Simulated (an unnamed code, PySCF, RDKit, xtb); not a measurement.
# Isomers of CH5MoNS2, a sample narrowed down

Which of a sample of isomers of CH5MoNS2 is the most stable in the gas at 298.15 K, and what are its properties? The sample is small against all isomers, and the most stable one of this formula need not be in it. One structure proposed beforehand is put among the starts (marked given), to see whether the search confirms or beats it.

The funnel: GFN2-xTB relaxations, single points with a density functional, relaxations at PBE0-D4/def2-SVP, harmonic vibrations (at GFN2-xTB), and a last energy at a higher level. All values are calculated.

1 further run of the same task is left out (set aside as unsound or not needed).

## Step 1: Candidates

Isomers were drawn by moving bonds and hydrogen atoms under normal valences; this is a sample, not all of them. O–O, O–halogen and N–halogen bonds and N–N–N chains are not drawn. That gives 1 candidate.

```tsv
label	SMILES	spin
c021	[CH3][Mo]([NH2])(=[S])=[S]	singlet
```

Candidates are built by distance geometry, with a force field where one applies, in up to four conformers (letters a to d). 6 more come from a given structure, shaken or with two atoms exchanged.

## Step 2: Search with GFN2-xTB

All 8 starts are relaxed the same way. One of them, c096 (given structure shaken), in full:

The input, start.xyz:

```xyz
10
c096
C     -1.585877    -0.607882    -0.017181
Mo     0.460974     0.386155    -0.481285
N      2.047212     0.331235     0.837488
S      1.323616    -0.062050    -2.360178
S      0.024236     2.825620    -0.700461
H     -1.555753    -0.536453     1.559919
H     -0.503118    -1.331015     0.138763
H     -2.399119    -0.304403    -0.500934
H      1.268092     0.713344     1.446617
H      2.018981    -0.952511     1.049129
```

On the command line:

```
$ xtb start.xyz --gfn 2 --opt
```

Standard output, cut to the lines that bear on the results:

```text
* xtb version 6.7.1
[...]
          :  # basis functions                  43          :
[...]
          :  # electrons                        32          :
[...]
          :  Hamiltonian                  GFN2-xTB          :
[...]
          :  net charge                          0          :
          :  unpaired electrons                  0          :
[...]
   *** convergence criteria satisfied after 19 iterations ***
[...]
   *** GEOMETRY OPTIMIZATION CONVERGED AFTER 29 ITERATIONS ***
[...]
   *** convergence criteria satisfied after 3 iterations ***
[...]
         ::                     SUMMARY                     ::
         :::::::::::::::::::::::::::::::::::::::::::::::::::::
         :: total energy             -16.260566101924 Eh    ::
         :: gradient norm              0.000825179634 Eh/a0 ::
         :: HOMO-LUMO gap              1.981607809239 eV    ::
         ::.................................................::
         :: SCC energy               -16.393150925847 Eh    ::
         :: -> isotropic ES            0.046332218282 Eh    ::
         :: -> anisotropic ES          0.001285915344 Eh    ::
         :: -> anisotropic XC          0.005492282696 Eh    ::
         :: -> dispersion             -0.008915504951 Eh    ::
         :: repulsion energy           0.132584823923 Eh    ::
         :: add. restraining           0.000000000000 Eh    ::
         :: total charge               0.000000000000 e     ::
         :::::::::::::::::::::::::::::::::::::::::::::::::::::
[...]
        16        2.0000           -0.3833502             -10.4315 (HOMO)
        17                         -0.3105275              -8.4499 (LUMO)
[...]
     #   Z          covCN         q      C6AA      α(0)
     1   6          3.674    -0.188    24.453     7.086
     2  42          3.604     0.526   371.526    46.364
     3   7          2.574    -0.362    29.352     8.046
     4  16          0.920    -0.305   152.242    20.870
     5  16          0.920    -0.305   152.243    20.870
     6   1          0.923     0.072     2.060     2.245
     7   1          0.924     0.073     2.057     2.243
     8   1          0.924     0.085     1.931     2.173
     9   1          0.862     0.202     1.093     1.638
    10   1          0.862     0.202     1.093     1.638
[...]
     #   Z sym  total        # sym  WBO       # sym  WBO       # sym  WBO
 ---------------------------------------------------------------------------
     1   6      3.954 --     2      1.078     7      0.914     6      0.914
                             8      0.906
     2  42      7.230 --     5      2.213     4      2.213     3      1.396
                             1      1.078
     3   7      3.346 --     2      1.396    10      0.887     9      0.887
     4  16      2.535 --     2      2.213     5      0.183
     5  16      2.535 --     2      2.213     4      0.183
     6   1      0.995 --     1      0.914
     7   1      0.995 --     1      0.914
     8   1      0.993 --     1      0.906
     9   1      0.959 --     3      0.887
    10   1      0.959 --     3      0.887
 ---------------------------------------------------------------------------
[...]
molecular dipole:
                 x           y           z       tot (Debye)
 q only:        0.238      -0.980       1.651
   full:        0.471      -1.192       2.128       6.312
molecular quadrupole (traceless):
[...]
          | TOTAL ENERGY              -16.260566101924 Eh   |
          | GRADIENT NORM               0.000825179634 Eh/α |
          | HOMO-LUMO GAP               1.981607809239 eV   |
           -------------------------------------------------
[...]
```

## Step 3: The minima found

8 of the 8 relaxations converged; 5 ended on a minimum already found. 3 distinct structures remain:

```tsv
label	start	SMILES after	spin	energy (kcal/mol)
c680	altered	[CH3][S]1[N]2[H][MoH]21[S] ‡	singlet	0.0
c917	altered	[CH3][Mo]([NH2])(=[S])=[S]	singlet	71.1
c445	altered	[CH2][Mo]([NH3])([S])[S] ‡	singlet	109.8
```

‡ marks the bonded skeleton alone, with all bonds drawn single: no Lewis structure was assigned that passes a check against the bond lengths.

## Step 4: Screening with a density functional

A choice of the minima (the low ones first, few conformers of a pattern, up to a cap) and the lowest that fell apart get a single point at r2SCAN-D4/def2-SVP on the tight-binding geometry, and one at HF/STO-3G for comparison. The lowest singlets are also tried as triplets at the same geometry (label ending in t). The first, c917:

The input, input.yaml:

```yaml
crystal:
  periodic: [false, false, false]
  atoms:
    - symbol: C
      position_ang: [-1.401273, -0.622270, -0.052293]
    - symbol: Mo
      position_ang: [0.448446, 0.326417, -0.594829]
    - symbol: N
      position_ang: [1.667183, -0.126805, 0.775982]
    - symbol: S
      position_ang: [0.855873, -0.530128, -2.520860]
    - symbol: S
      position_ang: [-0.110423, 2.397575, -0.685954]
    - symbol: H
      position_ang: [-1.788013, -0.268651, 0.915611]
    - symbol: H
      position_ang: [-1.308738, -1.716834, 0.009470]
    - symbol: H
      position_ang: [-2.179626, -0.411497, -0.801003]
    - symbol: H
      position_ang: [1.859638, 0.428290, 1.614903]
    - symbol: H
      position_ang: [2.311338, -0.922727, 0.777561]
basis:
  gaussian:
    orbitals: def2-SVP
scf:
  lower_state_search: "off"
hamiltonian:
  xc: {name: r2SCAN}
  dispersion: d4
output:
  orbitals: {seedname: orbitals}
```

On the command line:

```
$ dft run input.yaml --threads 2 --pin off --max-ram 5220MiB --events-out events.jsonl --progress --plain --runs-dir runs
```

Standard output, cut to the lines that bear on the results:

```text
Warning: RAYON_NUM_THREADS=2 ignored (pool sized by the plan → 2); use --threads N
Functional definition: r2SCAN
  name "r2SCAN"
[...]
1333 factors; their error is unknown
[...]
mean field -26128.06898523 eV, -960.1888249661 hartree, gradient 9.6e-6 eV, S^2 0.000000; 0 other end points of the search recorded, 0 dependent functions left out
reference -26128.06900931 eV, -960.1888258510 hartree; 32, 32 occupied and 88, 88 virtual orbitals, 1333 factors
Total energy: -26128.14887028 eV, -960.1917606874 hartree
Checks for a lower state left out: stability, starts, cluster_reference, orbital_swaps, neighbouring_geometries, increment
```

Wall time 3.3 s (2 threads of Arm Neoverse V2, shared host); peak memory 0.16 GiB.

Relative energies in kcal/mol, each column from its lowest structure that stays in one piece:

```tsv
label	SMILES	spin	GFN2-xTB	HF/STO-3G	r2SCAN-D4/def2-SVP
c917	[CH3][Mo]([NH2])(=[S])=[S]	singlet	71.1	0.0	0.0
c445	[CH2][Mo]([NH3])([S])[S] ‡	singlet	109.8	56.8	21.0
c917t	[CH3][Mo]([NH2])(=[S])=[S]	triplet	–	–	52.0
c445t	[CH2][Mo]([NH3])([S])[S] ‡	triplet	–	–	74.8
c680t	[CH3][S]1[N]2[H][MoH]21[S] ‡	triplet	–	–	233.4
c680	[CH3][S]1[N]2[H][MoH]21[S] ‡	singlet	0.0	324.2	266.4
```

‡ marks the bonded skeleton alone, with all bonds drawn single: no Lewis structure was assigned that passes a check against the bond lengths.

## Step 5: Third filter: density-functional geometries

3 candidates are relaxed at PBE0-D4/def2-SVP (chosen among the lowest in one piece, with other spins of them). The first, c917:

The input, input.yaml:

```yaml
crystal:
  periodic: [false, false, false]
  atoms:
    - {symbol: C, position_ang: [-1.401273, -0.622270, -0.052293]}
    - {symbol: Mo, position_ang: [0.448446, 0.326417, -0.594829]}
    - {symbol: N, position_ang: [1.667183, -0.126805, 0.775982]}
    - {symbol: S, position_ang: [0.855873, -0.530128, -2.520860]}
    - {symbol: S, position_ang: [-0.110423, 2.397575, -0.685954]}
    - {symbol: H, position_ang: [-1.788013, -0.268651, 0.915611]}
    - {symbol: H, position_ang: [-1.308738, -1.716834, 0.009470]}
    - {symbol: H, position_ang: [-2.179626, -0.411497, -0.801003]}
    - {symbol: H, position_ang: [1.859638, 0.428290, 1.614903]}
    - {symbol: H, position_ang: [2.311338, -0.922727, 0.777561]}
basis:
  gaussian: {orbitals: def2-SVP}
total_charge: 0
hamiltonian: {xc: {name: PBE0}, dispersion: d4}
scf: {lower_state_search: off}
relax: {f_tol: 0.006}
```

On the command line:

```
$ dft run input.yaml --threads 2 --pin off --max-ram 5220MiB --events-out events.jsonl --progress --plain --runs-dir runs
```

Standard output, cut to the lines that bear on the results:

```text
Warning: RAYON_NUM_THREADS=2 ignored (pool sized by the plan → 2); use --threads N
[...]
Functional definition: PBE0
  name "PBE0"
[...]
1308 factors; integrals over basis functions are off by at most 3.9e-4 eV
[...]
mean field -26118.39996494 eV, -959.8334950244 hartree, gradient 3.9e-6 eV, S^2 0.000000; 0 other end points of the search recorded, 0 dependent functions left out
[...]
reference -26118.40001796 eV, -959.8334969728 hartree; 32, 32 occupied and 88, 88 virtual orbitals, 1308 factors
relax step   1: F+E_penalty+E_count = -26118.68761383 eV  Δ(F+E_penalty+E_count) = +0.000e0 eV  max|allowed force component| = 1.168e0 eV/Å  Δτ_max = 0.0000 Å  (19 SCF iters, accepted)
[...]
relax step   6: F+E_penalty+E_count = -26118.81072103 eV  Δ(F+E_penalty+E_count) = +1.849e-3 eV  max|allowed force component| = 3.165e-1 eV/Å  Δτ_max = 0.0129 Å  (24 SCF iters, rejected (line search))
[...]
Atom 1 at     0.378808     0.295482    -0.578635 Å, force     0.000408     0.000930    -0.001027 eV/Å
Atom 2 at     1.624901    -0.145884     0.787326 Å, force    -0.000871     0.000859    -0.001392 eV/Å
Atom 3 at     0.901246    -0.522051    -2.447506 Å, force    -0.000370     0.001128     0.001654 eV/Å
Atom 4 at    -0.051049     2.355645    -0.648933 Å, force     0.000794    -0.001991    -0.000296 eV/Å
Atom 5 at    -1.759799    -0.244559     0.920895 Å, force     0.000216     0.000546     0.001327 eV/Å
Atom 6 at    -1.272414    -1.717502     0.000409 Å, force     0.000794    -0.001263     0.000213 eV/Å
Atom 7 at    -2.194438    -0.408640    -0.814437 Å, force    -0.001621    -0.000400    -0.000238 eV/Å
Atom 8 at     1.850482     0.470041     1.566310 Å, force    -0.000345    -0.000447     0.000534 eV/Å
Atom 9 at     2.304058    -0.900727     0.709751 Å, force    -0.000275    -0.000485     0.000352 eV/Å
Dipole moment:     0.236083    -0.341949     0.672142 e Å
Checks for a lower state left out: stability, starts, cluster_reference, orbital_swaps, neighbouring_geometries, increment
```

Run time: 25 s. Hardware: 2 threads of Arm Neoverse V2, shared host; peak memory 0.27 GiB.

Energy change by step (eV): 0.0000, -0.0761, -0.1184, -0.1225, -0.1250, -0.1231, -0.1253.

After the run. Bond lengths: C1–Mo2 2.095 Å, Mo2–N3 1.901 Å, Mo2–S4 2.106 Å, Mo2–S5 2.106 Å, C1–H6 1.102 Å, C1–H7 1.102 Å, C1–H8 1.100 Å, N3–H9 1.018 Å, N3–H10 1.018 Å. Some angles: C1–Mo2–N3 106.5°, C1–Mo2–S4 105.3°, C1–Mo2–S5 105.3°, N3–Mo2–S4 112.6°, N3–Mo2–S5 112.6°, S4–Mo2–S5 113.6°, Mo2–C1–H6 109.1°, Mo2–C1–H7 109.1°, Mo2–C1–H8 110.0°, Mo2–N3–H9 123.7°.

## Step 6: The relaxed candidates

```tsv
label	spin	r2SCAN-D4/def2-SVP (kcal/mol)	PBE0-D4/def2-SVP, relaxed (kcal/mol)	time
c917	singlet	0.0	0.0	25 s
c445	singlet	21.0	18.5	31 s
c917t	triplet	52.0	41.8	6.4 min
```

c917: Bond lengths: C1–Mo2 2.095 Å, Mo2–N3 1.901 Å, Mo2–S4 2.106 Å, Mo2–S5 2.106 Å, C1–H6 1.102 Å, C1–H7 1.102 Å, C1–H8 1.100 Å, N3–H9 1.018 Å, N3–H10 1.018 Å. Some angles: C1–Mo2–N3 106.5°, C1–Mo2–S4 105.3°, C1–Mo2–S5 105.3°, N3–Mo2–S4 112.6°, N3–Mo2–S5 112.6°, S4–Mo2–S5 113.6°, Mo2–C1–H6 109.1°, Mo2–C1–H7 109.1°, Mo2–C1–H8 110.0°, Mo2–N3–H9 123.7°.

c445: Bond lengths: C1–Mo2 1.886 Å, Mo2–N3 2.177 Å, Mo2–S4 2.127 Å, Mo2–S5 2.127 Å, N3–H6 1.021 Å, N3–H7 1.021 Å, N3–H8 1.022 Å, C1–H9 1.100 Å, C1–H10 1.100 Å. Some angles: C1–Mo2–N3 100.6°, C1–Mo2–S4 111.2°, C1–Mo2–S5 111.2°, N3–Mo2–S4 105.5°, N3–Mo2–S5 105.4°, S4–Mo2–S5 120.6°, Mo2–C1–H9 122.6°, Mo2–C1–H10 122.6°, Mo2–N3–H6 111.0°, Mo2–N3–H7 111.0°.

c917t: Bond lengths: C1–Mo2 2.080 Å, Mo2–N3 1.909 Å, Mo2–S4 2.181 Å, Mo2–S5 2.182 Å, C1–H6 1.106 Å, C1–H7 1.106 Å, C1–H8 1.101 Å, N3–H9 1.020 Å, N3–H10 1.019 Å. Some angles: C1–Mo2–N3 114.9°, C1–Mo2–S4 109.9°, C1–Mo2–S5 110.0°, N3–Mo2–S4 112.5°, N3–Mo2–S5 112.5°, S4–Mo2–S5 95.4°, Mo2–C1–H6 107.6°, Mo2–C1–H7 107.7°, Mo2–C1–H8 114.0°, Mo2–N3–H9 124.5°.

## Step 7: Vibrations and thermal terms

The lowest few in one piece go on as finalists. In this search the thermal terms come from GFN2-xTB at its own nearest minimum. The first, c917:

The input, start.xyz:

```xyz
10
c917
C     -1.427390    -0.628435    -0.056592
Mo     0.378808     0.295482    -0.578635
N      1.624901    -0.145884     0.787326
S      0.901246    -0.522051    -2.447506
S     -0.051049     2.355645    -0.648933
H     -1.759799    -0.244559     0.920895
H     -1.272414    -1.717502     0.000409
H     -2.194438    -0.408640    -0.814437
H      1.850482     0.470041     1.566310
H      2.304058    -0.900727     0.709751
```

On the command line:

```
$ xtb start.xyz --gfn 2 --ohess tight
```

Standard output, cut to the lines that bear on the results:

```text
* xtb version 6.7.1
[...]
          :  # basis functions                  43          :
[...]
          :  # electrons                        32          :
[...]
          :  Hamiltonian                  GFN2-xTB          :
[...]
          :  net charge                          0          :
          :  unpaired electrons                  0          :
[...]
   *** convergence criteria satisfied after 17 iterations ***
[...]
   *** GEOMETRY OPTIMIZATION CONVERGED AFTER 8 ITERATIONS ***
[...]
   *** convergence criteria satisfied after 3 iterations ***
[...]
         ::                     SUMMARY                     ::
         :::::::::::::::::::::::::::::::::::::::::::::::::::::
         :: total energy             -16.260570698036 Eh    ::
         :: gradient norm              0.000168526520 Eh/a0 ::
         :: HOMO-LUMO gap              1.983131129417 eV    ::
         ::.................................................::
         :: SCC energy               -16.393136912547 Eh    ::
         :: -> isotropic ES            0.046349855649 Eh    ::
         :: -> anisotropic ES          0.001284941398 Eh    ::
         :: -> anisotropic XC          0.005495400922 Eh    ::
         :: -> dispersion             -0.008916880225 Eh    ::
         :: repulsion energy           0.132566214511 Eh    ::
         :: add. restraining           0.000000000000 Eh    ::
         :: total charge               0.000000000000 e     ::
         :::::::::::::::::::::::::::::::::::::::::::::::::::::
[...]
        16        2.0000           -0.3833153             -10.4305 (HOMO)
        17                         -0.3104366              -8.4474 (LUMO)
[...]
molecular dipole:
                 x           y           z       tot (Debye)
 q only:        0.194      -0.975       1.662
   full:        0.419      -1.196       2.136       6.314
molecular quadrupole (traceless):
[...]
          | TOTAL ENERGY              -16.260570698036 Eh   |
          | TOTAL ENTHALPY            -16.190540483323 Eh   |
          | TOTAL FREE ENERGY         -16.234583954774 Eh   |
          | GRADIENT NORM               0.000168503575 Eh/α |
[...]
```

## Step 8: Thermal terms of the finalists

As xtb prints them, at 298.15 K, with its own treatment of low modes:

```tsv
label	SMILES	spin	lowest mode (cm⁻¹)	zero-point (kcal/mol)	G − E (kcal/mol)
c917	[CH3][Mo]([NH2])(=[S])=[S]	singlet	123	37.9	16.3
c445	[CH2][Mo]([NH3])([S])[S] ‡	singlet	24	38.0	15.7
c917t	[CH3][Mo]([NH2])(=[S])=[S]	triplet	75	37.6	15.3
```

‡ marks the bonded skeleton alone, with all bonds drawn single: no Lewis structure was assigned that passes a check against the bond lengths.

## Step 9: Energies at the top level

Single points at CCSD(T)/def2-SVP on the refined geometries decide the order.

c917, CCSD(T)/def2-SVP:

The input, input.yaml:

```yaml
crystal:
  periodic: [false, false, false]
  atoms:
    - symbol: C
      position_ang: [-1.427390, -0.628435, -0.056592]
    - symbol: Mo
      position_ang: [0.378808, 0.295482, -0.578635]
    - symbol: N
      position_ang: [1.624901, -0.145884, 0.787326]
    - symbol: S
      position_ang: [0.901246, -0.522051, -2.447506]
    - symbol: S
      position_ang: [-0.051049, 2.355645, -0.648933]
    - symbol: H
      position_ang: [-1.759799, -0.244559, 0.920895]
    - symbol: H
      position_ang: [-1.272414, -1.717502, 0.000409]
    - symbol: H
      position_ang: [-2.194438, -0.408640, -0.814437]
    - symbol: H
      position_ang: [1.850482, 0.470041, 1.566310]
    - symbol: H
      position_ang: [2.304058, -0.900727, 0.709751]
basis:
  gaussian:
    orbitals: def2-SVP
correlation:
  method: ccsd_t
  frozen_orbitals: {H: 0, "N": 1, S: 5, C: 1, Mo: 0}
```

On the command line:

```
$ dft run input.yaml --threads 2 --pin off --max-ram 5220MiB --events-out events.jsonl --progress --plain --runs-dir runs
```

Standard output, cut to the lines that bear on the results:

```text
Warning: RAYON_NUM_THREADS=2 ignored (pool sized by the plan → 2); use --threads N
Functional definition: HF
  name "HF"
[...]
1196 factors; integrals over basis functions are off by at most 9.9e-4 eV
[...]
mean field -26055.18020110 eV, -957.5102115550 hartree, gradient 2.4e-6 eV, S^2 0.000000; 2 other end points of the search recorded, 0 dependent functions left out; unrestricted orbitals would lower it
12 core orbitals not correlated: weight in the atoms' cores, before any rotation towards them, 1.000 or more for the frozen orbitals, at most 0.000 for the correlated occupied ones
reference -26055.18020110 eV, -957.5102115550 hartree; 20, 20 occupied and 88, 88 virtual orbitals, 1196 factors
second order -28.69753010 eV of doubles, -0.00000000 eV of singles
cycle   1  -25.40576162 eV  change     3.3e0 eV  update   3.4e-1
[...]
cycle  14  -27.62461603 eV  change    3.4e-5 eV  update   1.0e-5
perturbative correction -1.67913912 eV, -0.0617072247 hartree
Total energy: -26084.48395625 eV, -958.5871046940 hartree
```

It took 31 s on 2 threads of Arm Neoverse V2, shared host; peak memory 0.73 GiB.

## Step 10: c917 at MP2/def2-TZVPP

input.yaml: that of step 9 with these lines changed.

```diff
@@ -24,6 +24,3 @@
 basis:
-  gaussian:
-    orbitals: def2-SVP
-correlation:
-  method: ccsd_t
-  frozen_orbitals: {H: 0, "N": 1, S: 5, C: 1, Mo: 0}
+  gaussian: {orbitals: def2-TZVPP}
+correlation: {method: mp2, frozen_orbitals: {H: 0, "N": 1, S: 5, C: 1, Mo: 0}}
```

On the command line:

```
$ dft run input.yaml --threads 2 --pin off --max-ram 5220MiB --events-out events.jsonl --progress --plain --runs-dir runs
```

Standard output, cut to the lines that bear on the results:

```text
Warning: RAYON_NUM_THREADS=2 ignored (pool sized by the plan → 2); use --threads N
[... 2 set-up lines as earlier in the session ...]
[...]
1632 factors; integrals over basis functions are off by at most 1.2e-3 eV
[...]
mean field -26066.52794692 eV, -957.9272335222 hartree, gradient 3.1e-6 eV, S^2 0.000000; 2 other end points of the search recorded, 0 dependent functions left out; unrestricted orbitals would lower it
[...]
12 core orbitals not correlated: weight in the atoms' cores, before any rotation towards them, 1.000 or more for the frozen orbitals, at most 0.000 for the correlated occupied ones
reference -26066.52794692 eV, -957.9272335222 hartree; 20, 20 occupied and 240, 240 virtual orbitals, 1632 factors
second order -37.53987530 eV of doubles, -0.00000000 eV of singles
Total energy: -26104.06782223 eV, -959.3067984942 hartree
```

Wall time 15 s (2 threads of Arm Neoverse V2, shared host); peak memory 0.76 GiB.

(Part 1 of 2 ends here.)
